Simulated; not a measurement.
# AlAs: the cost of one run

Program: an electronic-structure code. Level of theory: DFT PBE, scalar-relativistic, plane waves, PAW. These are calculated values, not measurements.

**1. The structure to begin with**

It takes space group P4_2/mnm (No. 136, tetragonal). Conventional cell: a = 6.966 Å, b = 6.966 Å, c = 4.065 Å, α = 90.00°, β = 90.00°, γ = 90.00°. Around Al (site symmetry m2m) lie 4 As at 2.47 to 2.50 Å. As (site symmetry m2m) has 4 Al at 2.47 to 2.50 Å as nearest neighbours.

Coordinates:

```
Al As
1.0
     6.96632    0.00000    0.00000
     0.00000    6.96632    0.00000
     0.00000    0.00000    4.06455
Al As
4 4
Direct
  0.67262 0.67262 0.00000
  0.82738 0.17262 0.50000
  0.32738 0.32738 0.00000
  0.17262 0.82738 0.50000
  0.81433 0.81433 0.50000
  0.68567 0.31433 0.00000
  0.18567 0.18567 0.50000
  0.31433 0.68567 0.00000
```

The cell was relaxed beforehand at this level, from an invented guess; it needn't be the stable form of this composition. At a tolerance of 0.02 Å it has space group P4_2/mnm (No. 136); it has 24.66 Å³/atom, an uncorrected energy of -0.43 eV/atom over the elements.

**2. Bands, states and charges**

File input.yaml:

```yaml
crystal:
  lattice:
    - [6.9663211, 0.0, 0.0]
    - [0.0, 6.9663211, 0.0]
    - [0.0, 0.0, 4.064549]
  atoms:
    - { symbol: Al, position: [0.672623, 0.672623, 0.0] }
    - { symbol: Al, position: [0.827377, 0.172623, 0.5] }
    - { symbol: Al, position: [0.327377, 0.327377, 0.0] }
    - { symbol: Al, position: [0.172623, 0.827377, 0.5] }
    - { symbol: As, position: [0.814332, 0.814332, 0.5] }
    - { symbol: As, position: [0.685668, 0.314332, 0.0] }
    - { symbol: As, position: [0.185668, 0.185668, 0.5] }
    - { symbol: As, position: [0.314332, 0.685668, 0.0] }
basis:
  ecutwfc: 420
kpoints:
  mp_grid: { grid: [4, 4, 8] }
  band_path:
    path:
      - [[0.0, 0.0, 0.0], [0.0, 0.5, 0.0], [0.5, 0.5, 0.0], [0.0, 0.0, 0.0], [0.0, 0.0, 0.5], [0.0, 0.5, 0.5], [0.5, 0.5, 0.5], [0.0, 0.0, 0.5]]
      - [[0.0, 0.5, 0.0], [0.0, 0.5, 0.5]]
      - [[0.5, 0.5, 0.0], [0.5, 0.5, 0.5]]
    npoints: 14
hamiltonian:
  xc: pbe
scf:
  occupations: { method: gaussian, width: 0.02 }
  n_extra_bands: 20
output:
  forces: true
  stress: true
  eigenvalues: true
  populations: true
  dos: { projected: true, de: 0.02, nscf_kmesh: { grid: [6, 6, 12] } }
  bader: true
  write_density: true
  write_potential: true
  elf: true
  volumetric_format: npy
```

On the command line:

```
> dft run input.yaml --threads 4 --pin off --max-ram 8192MiB --backend cpu --events-out ev --progress --plain --runs-dir out
```

Q: Estimate wall time and peak memory on 4 threads of Intel Xeon Platinum 8488C (Sapphire Rapids), shared host.

About 37 s, with a peak of 1.1 GiB.
